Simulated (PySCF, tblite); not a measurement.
# C₅H₁₁AsSi: geometry, infrared bands and NMR shifts

What infrared bands and NMR shifts should C₅H₁₁AsSi (`CC#C[SiH2][AsH]CC`) show?

Programs: tblite 0.8.0 and PySCF 2.14.0, with density-fitted response routines of our own. Each step states its level of theory. These are calculated values for one molecule in the gas phase, unless marked as measured. Atoms count from 0, in the outputs and in this text.

## Step 1: Starting geometry

18 atoms, charge 0, multiplicity 1; geometry from: force field or distance geometry start.

Bonds of the start (Å): C0–C1 1.49, C1–C2 1.21, C2–Si3 1.82, Si3–As4 2.34, As4–C5 1.99, C5–C6 1.50, C0–H7 1.12, C0–H8 1.12, C0–H9 1.09, Si3–H10 1.48, Si3–H11 1.46, As4–H12 1.57, C5–H13 1.09, C5–H14 1.10, C6–H15 1.12, C6–H16 1.12, C6–H17 1.10.

## Step 2: Optimising the geometry with GFN2-xTB

What the job is given:

```
{"job": {"kind": "relax", "xc": "GFN2-xTB", "basis": "xTB"}, "charge": 0, "multiplicity": 1}
C      3.988300     1.549600     0.031100
C      2.898700     0.601100    -0.325400
C      2.023700    -0.181500    -0.598800
Si     0.693400    -1.334600    -1.065300
As    -1.059700    -1.069400     0.462200
C     -2.725300    -0.691700    -0.567000
C     -3.109500     0.722100    -0.251500
H      4.656500     1.730900    -0.854900
H      3.482100     2.516000     0.271900
H      4.564400     1.151500     0.872600
H      0.123600    -0.999600    -2.393500
H      1.145400    -2.727100    -1.032700
H     -1.216700    -2.397500     1.292200
H     -3.483400    -1.415100    -0.257600
H     -2.511100    -0.757000    -1.641600
H     -3.915200     0.816800     0.527400
H     -2.212500     1.234400     0.171900
H     -3.351400     1.257500    -1.182100
```

Run with:

```bash
$ OMP_NUM_THREADS=1 python probes_run.py task.json out
```

The driver reads the jobs from task.json and runs them one after another.

Standard output:

```text
step      E/eV     max force
  0    -552.55320    1.804
  1    -552.73800    1.466
  2    -552.82630    3.659
  3    -552.92729    2.291
  4    -552.99811    1.455
  5    -553.07427    0.535
  6    -553.09705    0.476
  7    -553.14011    0.663
  8    -553.17550    0.530
  9    -553.20605    0.330
 10    -553.22232    0.281
 11    -553.23484    0.270
 12    -553.24625    0.237
 13    -553.25817    0.239
 14    -553.26827    0.276
 15    -553.27692    0.234
 16    -553.28442    0.195
 17    -553.29020    0.167
 18    -553.29393    0.148
 19    -553.29610    0.104
 20    -553.29766    0.103
 21    -553.29921    0.105
 22    -553.30098    0.101
 23    -553.30314    0.116
 24    -553.30576    0.130
 25    -553.30883    0.133
 26    -553.31236    0.169
 27    -553.31614    0.169
 28    -553.31988    0.148
 29    -553.32372    0.169
 30    -553.32805    0.191
 31    -553.33318    0.273
 32    -553.33890    0.287
 33    -553.34437    0.227
 34    -553.34950    0.187
 35    -553.35496    0.218
 36    -553.36004    0.254
 37    -553.36000    0.357
 38    -553.36729    0.244
 39    -553.36989    0.126
 40    -553.37321    0.107
 41    -553.37514    0.121
 42    -553.37750    0.116
 43    -553.37913    0.115
 44    -553.38044    0.097
 45    -553.38179    0.088
 46    -553.38322    0.096
 47    -553.38411    0.111
 48    -553.38585    0.119
 49    -553.38703    0.085
 50    -553.38790    0.066
 51    -553.38867    0.078
 52    -553.38967    0.082
 53    -553.39070    0.085
 54    -553.39144    0.052
 55    -553.39189    0.047
 56    -553.39233    0.055
 57    -553.39294    0.063
 58    -553.39365    0.062
 59    -553.39428    0.059
 60    -553.39479    0.060
 61    -553.39538    0.057
 62    -553.39622    0.070
 63    -553.39729    0.085
 64    -553.39838    0.081
 65    -553.39938    0.078
 66    -553.40039    0.076
 67    -553.40162    0.087
 68    -553.40301    0.105
 69    -553.40419    0.090
 70    -553.40479    0.075
 71    -553.40535    0.057
 72    -553.40574    0.054
 73    -553.40640    0.069
 74    -553.40703    0.087
 75    -553.40807    0.084
 76    -553.40922    0.096
 77    -553.41061    0.108
 78    -553.41203    0.088
 79    -553.41346    0.091
 80    -553.41478    0.094
 81    -553.41612    0.107
 82    -553.41742    0.117
 83    -553.41965    0.148
 84    -553.42258    0.126
 85    -553.42606    0.111
 86    -553.42761    0.091
 87    -553.42953    0.088
 88    -553.43099    0.083
 89    -553.43192    0.070
 90    -553.43233    0.073
 91    -553.43299    0.070
 92    -553.43399    0.064
 93    -553.43575    0.086
 94    -553.43745    0.107
 95    -553.43881    0.073
 96    -553.43940    0.058
 97    -553.43998    0.041
 98    -553.44034    0.034
 99    -553.44067    0.033
100    -553.44088    0.034
101    -553.44105    0.031
102    -553.44123    0.030
103    -553.44147    0.033
104    -553.44173    0.038
105    -553.44193    0.029
106    -553.44206    0.048
107    -553.44212    0.114
108    -553.44226    0.031
109    -553.44245    0.069
110    -553.44268    0.100
111    -553.44287    0.074
112    -553.44302    0.028
113    -553.44315    0.040
114    -553.44328    0.063
115    -553.44344    0.060
116    -553.44363    0.036
117    -553.44387    0.042
118    -553.44416    0.063
119    -553.44449    0.069
120    -553.44478    0.039
121    -553.44499    0.030
122    -553.44510    0.033
123    -553.44517    0.033
124    -553.44524    0.022
125    -553.44532    0.021
126    -553.44541    0.040
127    -553.44549    0.045
128    -553.44557    0.032
129    -553.44564    0.019
130    -553.44571    0.022
131    -553.44577    0.031
132    -553.44581    0.024
133    -553.44585    0.014
134    -553.44590    0.018
135    -553.44596    0.039
136    -553.44606    0.055
137    -553.44623    0.058
138    -553.44645    0.047
139    -553.44671    0.043
140    -553.44694    0.034
141    -553.44710    0.047
142    -553.44723    0.037
143    -553.44735    0.026
144    -553.44747    0.035
145    -553.44759    0.041
146    -553.44773    0.046
147    -553.44793    0.032
148    -553.44811    0.042
149    -553.44827    0.053
150    -553.44840    0.040
151    -553.44848    0.022
152    -553.44854    0.016
153    -553.44859    0.019
154    -553.44864    0.022
155    -553.44868    0.021
156    -553.44875    0.025
157    -553.44884    0.022
158    -553.44895    0.030
159    -553.44911    0.035
160    -553.44935    0.044
161    -553.44969    0.064
162    -553.45007    0.061
163    -553.45039    0.037
164    -553.45058    0.029
165    -553.45074    0.030
166    -553.45099    0.044
167    -553.45135    0.069
168    -553.45184    0.096
169    -553.45246    0.121
170    -553.45327    0.094
171    -553.45436    0.077
172    -553.45552    0.101
173    -553.45652    0.088
174    -553.45716    0.103
175    -553.45800    0.076
176    -553.45866    0.070
177    -553.45963    0.140
178    -553.46029    0.080
179    -553.46137    0.112
180    -553.46171    0.179
181    -553.46286    0.101
182    -553.46354    0.156
183    -553.46471    0.082
184    -553.46606    0.117
185    -553.46726    0.182
186    -553.46833    0.118
187    -553.46911    0.300
188    -553.47045    0.143
189    -553.47181    0.064
190    -553.47172    0.176
191    -553.47290    0.096
192    -553.47323    0.062
193    -553.47387    0.043
194    -553.47421    0.055
195    -553.47443    0.059
196    -553.47460    0.043
197    -553.47481    0.030
198    -553.47492    0.027
199    -553.47501    0.020
200    -553.47504    0.019
201    -553.47506    0.021
202    -553.47508    0.021
203    -553.47509    0.018
204    -553.47510    0.015
205    -553.47511    0.010
206    -553.47512    0.007
```

The steps of the relaxation: (not every step is listed)

| step | energy from step 0 (eV) | largest force (eV/Å) |
| --- | --- | --- |
| 0 | 0.0000 | 1.8036 |
| 1 | -0.1848 | 1.4657 |
| 2 | -0.2731 | 3.6586 |
| 3 | -0.3741 | 2.2908 |
| 4 | -0.4449 | 1.4551 |
| 5 | -0.5211 | 0.5350 |
| 6 | -0.5439 | 0.4760 |
| 7 | -0.5869 | 0.6627 |
| 8 | -0.6223 | 0.5297 |
| 27 | -0.7629 | 0.1689 |
| 46 | -0.8300 | 0.0960 |
| 65 | -0.8462 | 0.0781 |
| 84 | -0.8694 | 0.1260 |
| 103 | -0.8883 | 0.0334 |
| 122 | -0.8919 | 0.0331 |
| 141 | -0.8939 | 0.0467 |
| 160 | -0.8962 | 0.0439 |
| 179 | -0.9082 | 0.1115 |
| 198 | -0.9217 | 0.0266 |
| 201 | -0.9219 | 0.0208 |
| 202 | -0.9219 | 0.0209 |
| 203 | -0.9219 | 0.0184 |
| 204 | -0.9219 | 0.0150 |
| 205 | -0.9219 | 0.0102 |
| 206 | -0.9219 | 0.0067 |

Distances of close pairs at the start and the end, largest changes first:

| bond | before (Å) | after (Å) | change (Å) |
| --- | --- | --- | --- |
| As4–H12 | 1.574 | 1.514 | -0.060 |
| C0–C1 | 1.488 | 1.447 | -0.041 |
| C0–H7 | 1.124 | 1.090 | -0.034 |
| C6–H15 | 1.125 | 1.091 | -0.034 |
| C2–Si3 | 1.821 | 1.850 | +0.028 |
| C0–H8 | 1.117 | 1.090 | -0.027 |
| C6–H16 | 1.116 | 1.091 | -0.026 |
| C5–C6 | 1.499 | 1.523 | +0.024 |

The end geometry stands in the next job.

## Step 3: Infrared spectrum with GFN2-xTB

What the job is given:

```
{"job": {"kind": "ir", "xc": "GFN2-xTB", "basis": "xTB"}, "charge": 0, "multiplicity": 1}
C      3.008178     1.807726    -0.029384
C      2.219757     0.633823    -0.334796
C      1.571267    -0.348495    -0.595720
Si     0.515628    -1.823936    -0.955524
As    -1.271686    -1.860543     0.549374
C     -2.385062    -0.484959    -0.368265
C     -1.861493     0.917587    -0.090158
H      3.655947     2.052588    -0.871220
H      2.354097     2.656601     0.171679
H      3.625097     1.621392     0.849709
H      0.108970    -1.703909    -2.370616
H      1.370131    -3.016114    -0.819960
H     -1.916923    -3.017440    -0.183688
H     -3.412723    -0.571034    -0.000240
H     -2.409684    -0.670344    -1.445793
H     -1.842895     1.109463     0.983773
H     -0.845809     1.031010    -0.470940
H     -2.491557     1.672901    -0.559406
```

Standard output:

```text
mode    cm-1     km/mol
  1      13.2      0.01
  2      25.9      0.21
  3      49.2      0.19
  4      79.0      0.04
  5     136.7      4.51
  6     153.5      0.35
  7     188.0     10.94
  8     226.3      0.26
  9     249.4      2.60
 10     312.7      0.15
 11     314.4      1.09
 12     358.4      8.04
 13     417.7     48.28
 14     544.6     23.70
 15     549.3     28.42
 16     571.0     29.81
 17     624.2     96.10
 18     695.5    422.86
 19     717.9     90.10
 20     756.0     30.20
 21     786.4    249.93
 22     972.5      2.45
 23    1009.9      2.28
 24    1015.7      5.27
 25    1017.5      4.16
 26    1073.7      1.53
 27    1099.6      0.58
 28    1231.9      1.78
 29    1246.7     16.69
 30    1384.1      1.74
 31    1416.0      3.33
 32    1452.3      6.02
 33    1452.9      5.86
 34    1470.1      0.62
 35    1498.5      1.78
 36    1502.6      2.50
 37    1835.7    803.92
 38    2121.8    378.27
 39    2158.0    356.37
 40    2317.9    178.03
 41    2913.3     60.92
 42    2932.7     40.38
 43    2987.6     43.50
 44    2996.9     18.80
 45    2997.3     50.86
 46    3000.5     22.57
 47    3005.7     30.28
 48    3007.1     25.49
```

The strongest bands and the atoms that carry them (share of the mass-weighted mode):

| cm⁻¹ | km/mol | atoms |
| --- | --- | --- |
| 624 | 96.1 | H12 63 %, H10 21 %, H11 10 % |
| 696 | 422.9 | H10 28 %, H12 28 %, H11 26 %, Si3 16 % |
| 718 | 90.1 | H12 79 % |
| 786 | 249.9 | H10 48 %, H11 46 % |
| 1836 | 803.9 | H12 99 % |
| 2122 | 378.3 | H10 95 % |
| 2158 | 356.4 | H11 95 % |
| 2318 | 178.0 | C1 53 %, C2 46 % |

## Step 4: Nuclear shieldings: PBE0/pcSseg-1

Same as in step 3 but for these lines:

```diff
@@ -1,2 +1,2 @@
-{"job": {"kind": "ir", "xc": "GFN2-xTB", "basis": "xTB"}, "charge": 0, "multiplicity": 1}
+{"job": {"kind": "nmr", "xc": "PBE0", "basis": "pcSseg-1"}, "charge": 0, "multiplicity": 1}
 C      3.008178     1.807726    -0.029384
```

Level: GIAO PBE0/pcSseg-1 NMR shielding, non-relativistic, gas phase.

Standard output:

```text
coarse grid: 66840 points
cycle   1  E = -2721.4970654741  dE = -3.441e-01  |g| = 7.991e-01  |ddm| = 4.099e+00
cycle   2  E = -2721.4778839824  dE =  1.918e-02  |g| = 6.981e-01  |ddm| = 1.108e+00
cycle   3  E = -2721.5547743274  dE = -7.689e-02  |g| = 2.022e-01  |ddm| = 7.439e-01
cycle   4  E = -2721.5630269140  dE = -8.253e-03  |g| = 9.633e-02  |ddm| = 2.154e-01
cycle   5  E = -2721.5651990848  dE = -2.172e-03  |g| = 2.108e-02  |ddm| = 8.548e-02
cycle   6  E = -2721.5653187540  dE = -1.197e-04  |g| = 4.420e-03  |ddm| = 2.203e-02
cycle   7  E = -2721.5653237518  dE = -4.998e-06  |g| = 9.866e-04  |ddm| = 5.735e-03
final grid: 140136 points
cycle   8  E = -2721.5653386772  dE = -5.562e-09  |g| = 1.104e-03  |ddm| = 3.983e-03
cycle   9  E = -2721.5653385303  dE =  1.470e-07  |g| = 1.359e-03  |ddm| = 3.059e-03
cycle  10  E = -2721.5653390176  dE = -4.873e-07  |g| = 2.388e-04  |ddm| = 1.577e-03
cycle  11  E = -2721.5653390316  dE = -1.398e-08  |g| = 5.461e-05  |ddm| = 2.124e-04
cycle  12  E = -2721.5653390322  dE = -6.439e-10  |g| = 6.554e-06  |ddm| = 4.611e-05
converged SCF energy = -2721.5653390322

GIAO shielding tensors (ppm)
atom      isotropic    diamagn.    paramagn.     s11        s22        s33       span
  0 C      180.590     250.825     -70.235    171.710    172.632    197.429     25.719
  1 C       70.131     273.906    -203.775    -23.568    -21.487    255.447    279.015
  2 C      103.561     258.871    -155.310     16.439     24.422    269.822    253.383
  3 Si     415.633     881.471    -465.838    378.680    409.329    458.891     80.210
  4 As    1765.975    2877.850   -1111.875   1626.923   1689.360   1981.643    354.720
  5 C      168.054     249.489     -81.435    156.379    171.487    176.296     19.916
  6 C      170.829     251.083     -80.255    160.844    166.184    185.457     24.613
  7 H       29.619      25.169       4.450     24.470     27.643     36.744     12.275
  8 H       29.680      31.362      -1.682     24.358     28.873     35.808     11.450
  9 H       29.594      27.121       2.473     24.568     27.765     36.447     11.878
 10 H       26.859      29.405      -2.546     22.903     25.327     32.348      9.445
 11 H       26.931      28.156      -1.225     22.754     25.074     32.965     10.212
 12 H       28.963      29.897      -0.934     21.809     23.954     41.127     19.319
 13 H       29.929      29.915       0.013     23.609     28.135     38.042     14.433
 14 H       29.512      31.450      -1.938     24.192     28.154     36.192     12.000
 15 H       30.523      32.556      -2.032     26.660     28.579     36.331      9.670
 16 H       29.908      34.489      -4.580     23.098     30.200     36.427     13.329
 17 H       30.283      30.394      -0.111     25.235     27.124     38.490     13.255
```

Wall time 82 s (1 thread of Arm Neoverse N1, shared host); peak memory 0.9 GiB.

The references, computed at this level on geometries of the same kind, shield at (ppm): ¹H TMS 31.72, ¹³C TMS 186.9, ²⁹Si TMS 349.2, ⁷⁵As AsH3 1989. Their shielding less the atom's gives the shift. The references are single molecules in the gas phase. Shifts against hydride references such as AlH4− lie on their own scale. Atoms listed in one row are averaged.

| atoms | environment | σ (ppm) | δ (ppm) |
| --- | --- | --- | --- |
| C1 | alkyne carbon | 70.1 | 116.8 |
| C2 | alkyne carbon | 103.6 | 83.4 |
| C5 | sp3 CH2 bonded to As | 168.1 | 18.9 |
| C6 | methyl carbon | 170.8 | 16.1 |
| C0 | propargylic methyl carbon | 180.6 | 6.3 |
| H10, H11 | hydrogen on a silicon bonded to C, As | 26.90 | 4.82 |
| H12 | hydrogen on an arsenic bonded to C, Si | 28.96 | 2.75 |
| H7, H8, H9 | hydrogen on a propargylic methyl carbon | 29.63 | 2.09 |
| H13, H14 | hydrogen on an sp3 CH2 bonded to As | 29.72 | 2.00 |
| H15, H16, H17 | hydrogen on a methyl carbon | 30.24 | 1.48 |
| Si3 | silicon bonded to C, As, 2 H | 415.6 | -66.5 |
| As4 | arsenic bonded to C, Si, H | 1766 | 223 |

The run also stored atomic charges by several schemes (e):

| atoms | Mulliken | IAO | Hirshfeld | ESP fit |
| --- | --- | --- | --- | --- |
| C0 | -0.16 | -0.44 | -0.09 | -0.52 |
| C1 | -0.13 | 0.00 | -0.02 | 0.26 |
| C2 | -0.43 | -0.38 | -0.19 | -0.51 |
| Si3 | 0.59 | 0.55 | 0.27 | 0.51 |
| As4 | -0.23 | 0.10 | 0.08 | -0.25 |
| C5 | -0.41 | -0.41 | -0.11 | 0.12 |
| C6 | -0.28 | -0.42 | -0.12 | -0.20 |

Mayer bond orders: C0–C1 1.18, C1–C2 2.54, C2–Si3 1.00, Si3–As4 0.91, As4–C5 1.01, C5–C6 1.03.

Orbitals, density, ELF and potential are computed afterwards from the orbital file.

Frontier orbitals at PBE0/pcSseg-1, with the share of their density that lies nearest to each atom:

| orbital | energy (eV) | lies on |
| --- | --- | --- |
| HOMO | -6.97 | As4 53 %; Si3 10 %; H10, H12 about 6 % each |
| LUMO | -0.05 | As4 19 %; C1 15 %; Si3 11 % |

ELF in a plane through or near 9 of the atoms.

Ten even steps from '0' (0.00) to '9' (1.00):
```
0000000000000000000000000000
0000000000000000000000000000
0000000000000000000000000000
0000000000000000000000000000
0000000000000000110000000000
0000002310000003552000000000
0000049992000235552024000000
0000059993000885765599700000
0000136851210696581599810000
0000364186663000263366100000
0000254755686301267510000000
0000011365825736643210000000
0000000167769341854899300000
0000000034555171432899300000
0000000000004976310375000000
0000000000029999500000000000
0000000000039999500000000000
0000000000002785000000000000
0000000000000000000000000000
0000000000000000000000000000
```
The map spans 13.5 Å across and 11.9 Å up, centred on the molecule. Atoms in the plane (x, y in Å): C0 (-3.5, 0.4), C1 (-2.3, -0.4), C2 (-1.3, -1.0), Si3 (0.4, -1.9), C5 (2.4, 0.6), C6 (1.3, 1.7), H8 (-3.3, 1.4), H11 (0.1, -3.3), H13 (3.3, 1.1).

log10 of the density (e/Å³) in the same plane.

Ten even steps from ' ' (-4.0) to '@' (1.5):
```
                                                        
                                                        
                                                        
                            ..::::::....                
                          ::::--====--::..              
        ..::----::::....::--==++**++++--::::..          
      ..::==++++==--::::--==++####**++======::..        
    ..::--++**##**==------++**##@@##******++==::        
    ::--++**####**++++====++******##%%####**==--..      
    ::--++**@@@@####**++++====++++##%%##**++==::        
    ::--++**######@@####**++++++++******++==--::        
    ..::====++**######@@##************++++==--..        
      ..::::--==++****######%%##********++++--::        
          ..::--====++****##@@##**++++++++==--::        
            ..::----====++**##**++========--::..        
                ....::==++**##**==--::::::..            
                    ..--==++++==--::....                
                    ..::--------::..                    
                        ..........                      
                                                        
```
The map spans 13.5 Å across and 11.9 Å up, centred on the molecule. Atoms in the plane (x, y in Å): C0 (-3.5, 0.4), C1 (-2.3, -0.4), C2 (-1.3, -1.0), Si3 (0.4, -1.9), C5 (2.4, 0.6), C6 (1.3, 1.7), H8 (-3.3, 1.4), H11 (0.1, -3.3), H13 (3.3, 1.1).

On the surface of density 0.002 e/bohr³ the electrostatic potential runs from -0.88 V near C2 to 0.92 V near H8.

## Step 5: Outcome

| quantity | value |
| --- | --- |
| strongest single infrared mode (GFN2-xTB) | 1836 cm⁻¹, 804 km/mol |
| zero-point energy (GFN2-xTB) | 84.2 kcal/mol |
| ¹³C shifts against TMS (PBE0/pcSseg-1) | 116.8, 83.4, 18.9, 16.1, 6.3 ppm |
| ¹H shifts against TMS (PBE0/pcSseg-1, means over atoms taken as alike) | 4.82, 2.75, 2.09, 2.00, 1.48 ppm |
| ²⁹Si shifts against TMS (PBE0/pcSseg-1) | -66.5 ppm |
| ⁷⁵As shifts against AsH3 (PBE0/pcSseg-1) | 223 ppm |
| surface potential, least and greatest | -0.88 V and 0.92 V |

The optimisation took 206 steps and gained 0.922 eV; among the close pairs (by a distance rule), As4–H12 changed most, from 1.574 to 1.514 Å. All 48 modes are real, so the xTB geometry is a minimum. The strongest single mode, at 1836 cm⁻¹, moves mainly H12. GFN2-xTB is a fitted tight-binding method: band positions and strengths are rough. Its intensities can rank the bands wrongly. At PBE0/pcSseg-1: Shielding is most anisotropic at As4 (span 355 ppm, paramagnetic term -1112 ppm). Spin-orbit coupling is left out, which matters for shieldings and couplings at and beside the heavy atoms.
